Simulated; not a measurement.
## C4H8OSi, SMILES CC#C[SiH](C)O: a single point in a Gaussian basis

Computed with the Python package of the program (0.2.0).

`c4h8osi_energy.py`:
```python
'''Single point of C4H8OSi in a Gaussian basis.'''

from pathlib import Path
import json
import warnings

import dft as az
import numpy as np

warnings.simplefilter('ignore', az.DeckWarning)

geometry = (
    az.Crystal.molecule()
    .atom('C', [2.6601, 0.8653, 1.3367])
    .atom('C', [1.5014, 0.3705, 0.5936])
    .atom('C', [0.5466, -0.037, -0.0185])
    .atom('Si', [-0.8928, -0.6503, -0.9394])
    .atom('C', [-2.391, 0.3719, -0.4987])
    .atom('O', [-1.1806, -2.2917, -0.529])
    .atom('H', [3.5799, 0.7054, 0.7373])
    .atom('H', [2.7451, 0.317, 2.2975])
    .atom('H', [2.5346, 1.9488, 1.5393])
    .atom('H', [-0.6347, -0.5404, -2.3829])
    .atom('H', [-2.5869, 0.2912, 0.5902])
    .atom('H', [-2.2055, 1.4331, -0.7637])
    .atom('H', [-3.2711, -0.0013, -1.0615])
    .atom('H', [-0.405, -2.7825, -0.9007])
)

model = (
    geometry.calculation()
    .basis(gaussian='cc-pVDZ')
    .functional('pbe')
    .accuracy('medium')
    .forces()
    .orbitals()
)
result = model.run(threads=1, backend='cpu', runs_dir='runs')
rep = result.report

for key in ('converged', 'free_energy_ev', 'reference_energy_ev', 'n_frozen', 'n_occupied', 'n_virtual'):
    print(f'{key:22s} {rep[key]}')

field = rep['mean_field']
print('<S^2> =', round(abs(field['state']['spin_squared']), 4), ' relativity:', field['relativity'])
print('passes:', field['passes'])
if 'symmetry' in field:
    print('occupied orbitals by irrep:', field['symmetry']['occupied'])

symbols = [site.symbol for site in geometry.cartesian_sites]
forces = np.array(rep['forces_ev_ang'])
print('largest force', round(float(np.linalg.norm(forces, axis=1).max()), 4), 'eV/A, rms', round(float(np.sqrt((forces ** 2).mean())), 4))

charges = rep['charge_distribution']
dipole = np.array(charges['dipole_moment_e_ang']) * 4.803205
print('dipole (D): {:.3f} {:.3f} {:.3f}, length {:.3f}'.format(*dipole, np.linalg.norm(dipole)))
print('atom  Mulliken   Lowdin')
for symbol, m, l in zip(symbols, charges['mulliken_charges_e'], charges['lowdin_charges_e']):
    print(f'{symbol:4s} {m:9.3f} {l:8.3f}')

lines = Path(rep['orbitals_path']).read_text().splitlines()
field_of = lambda key: [line.split('=')[1].strip() for line in lines if line.startswith(key)]
orbitals = [(27.211386 * float(e), s, float(n)) for e, s, n in zip(field_of('Ene='), field_of('Spin='), field_of('Occup='))]
homo = max(e for e, _, n in orbitals if n > 0.5)
lumo = min(e for e, _, n in orbitals if n < 0.5)
for e, spin, n in sorted(orbitals):
    if homo - 6 < e < lumo + 5:
        print(f'{spin:6s} {e:10.3f} eV  occupation {n:.0f}')
with open('c4h8osi.json', 'w') as handle:
    json.dump({k: rep[k] for k in ('free_energy_ev', 'reference_energy_ev', 'n_occupied', 'n_virtual')}, handle, indent=1)
```

Running `python c4h8osi_energy.py` prints:
```text
converged              True
free_energy_ev         -14190.937409372753
reference_energy_ev    -14190.937409372753
n_frozen               0
n_occupied             [27, 27]
n_virtual              [101, 101]
<S^2> = 0.0  relativity: none
passes: {'evaluations': 17, 'products': 12}
occupied orbitals by irrep: [{'A': 27}, {'A': 27}]
largest force 3.0233 eV/A, rms 0.6319
dipole (D): 1.775 0.846 0.340, length 1.996
atom  Mulliken   Lowdin
C       -0.006    0.019
C        0.075   -0.107
C       -0.360   -0.117
Si       0.336    0.026
C       -0.205   -0.082
O       -0.316    0.125
H        0.075    0.041
H        0.077    0.042
H        0.076    0.042
H       -0.094   -0.067
H        0.062    0.034
H        0.058    0.035
H        0.058    0.031
H        0.164   -0.022
Alpha     -11.683 eV  occupation 2
Alpha     -11.011 eV  occupation 2
Alpha     -10.573 eV  occupation 2
Alpha     -10.567 eV  occupation 2
Alpha      -9.959 eV  occupation 2
Alpha      -9.502 eV  occupation 2
Alpha      -8.807 eV  occupation 2
Alpha      -8.339 eV  occupation 2
Alpha      -7.576 eV  occupation 2
Alpha      -6.739 eV  occupation 2
Alpha      -6.300 eV  occupation 2
Alpha      -6.222 eV  occupation 2
Alpha      -0.613 eV  occupation 0
Alpha      -0.217 eV  occupation 0
Alpha       1.089 eV  occupation 0
Alpha       1.213 eV  occupation 0
Alpha       1.772 eV  occupation 0
Alpha       2.381 eV  occupation 0
Alpha       2.692 eV  occupation 0
Alpha       2.841 eV  occupation 0
Alpha       2.905 eV  occupation 0
Alpha       3.049 eV  occupation 0
Alpha       3.280 eV  occupation 0
Alpha       3.761 eV  occupation 0
```

File `c4h8osi.json` afterwards:
```json
{
 "free_energy_ev": -14190.937409372753,
 "reference_energy_ev": -14190.937409372753,
 "n_occupied": [
  27,
  27
 ],
 "n_virtual": [
  101,
  101
 ]
}
```

What to keep in mind:
- The settings weren't tested for convergence.
- The geometry is a force-field or estimated start, not a minimum of this method, and the basis set is short of its limit.
- The Löwdin charges here are taken after orthogonalising the functions within each atom; they differ from plain Löwdin charges, and their signs can be unphysical.
- Alpha marks a spatial orbital of a restricted run, filled by both spins.
- Levels such as HOMO and LUMO are orbital energies: with these approximate functionals they aren't the ionisation energy and electron affinity, and their gap isn't the fundamental gap.
- It ran for 3.6 s on 1 thread of AMD EPYC 9R14 (Zen 4) (shared host), peak memory 0.25 GiB.

(Lines on the test bed's own set-up are left out of the output.)
